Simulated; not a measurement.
This script drives the DFT code, driven from Python.

Script `torsion_ch3alo2.py`:
```python
'''Energy of CH3AlO2 as one group turns about a bond.'''

import dft as az
from ase import Atoms


def main() -> None:
    atoms = Atoms(['O', 'C', 'Al', 'O', 'H', 'H', 'H'], positions=[
        [-1.1454, -1.9817, 0.7109],
        [-0.7241, -1.1899, -0.1389],
        [0.4015, 0.3058, 0.4045],
        [1.218, 1.4435, -0.8454],
        [-0.9338, -1.3497, -1.2071],
        [0.7496, 0.5512, 1.9652],
        [0.4955, 2.1528, -0.9349],
    ])

    # start the scan from a relaxed geometry
    first = (
        az.Crystal.molecule_from_ase(atoms).calculation()
        .basis(gaussian='def2-SVP')
        .functional('b3lyp')
        .relax(force_tolerance=0.02, max_steps=80)
    )
    atoms.positions = first.run(threads=1).report['positions_ang']

    start = atoms.get_dihedral(1, 2, 3, 6)
    energies = {}
    for turn in range(0, 360, 30):
        turned = atoms.copy()
        turned.set_dihedral(1, 2, 3, 6, start + turn, indices=[3, 6])
        model = (
            az.Crystal.molecule_from_ase(turned).calculation()
            .basis(gaussian='def2-SVP')
            .functional('b3lyp')
        )
        energies[round((start + turn) % 360)] = model.run(threads=1).report['free_energy_ev']
    floor = min(energies.values())
    print('dihedral C1-Al2-O3-H6 (deg)   E - E(min) (kJ/mol)')
    for angle, e in sorted(energies.items()):
        print(f'{angle:8d} {96.485332 * (e - floor):14.3f}  ' + '#' * int(30 * (e - floor) / max(max(energies.values()) - floor, 1e-9)))


if __name__ == '__main__':
    main()
```

It is started by `python torsion_ch3alo2.py`. Estimate its wall time and peak memory on 1 thread of Arm Neoverse V1 (shared host).

It took about 42 s, with a peak of 0.22 GiB, for 13 runs of the engine.

`python torsion_ch3alo2.py` gives:
```text
dihedral C1-Al2-O3-H6 (deg)   E - E(min) (kJ/mol)
       0          5.020  #########
      30          8.194  ##############
      60         14.365  #########################
      90         16.653  ##############################
     120         11.649  ####################
     150          3.698  ######
     180          0.000
     210          3.740  ######
     240         11.663  #####################
     270         16.576  #############################
     300         14.229  #########################
     330          8.091  ##############
```

The scan is rigid and the energies are electronic, in a modest basis. With rigid groups the curve can differ much from the relaxed path, the start wasn't checked as a minimum of this torsion, and equivalent turns needn't return to the same energy. b3lyp holds the VWN-RPA fit, as in Gaussian; the form of ORCA and Turbomole is b3lyp5.
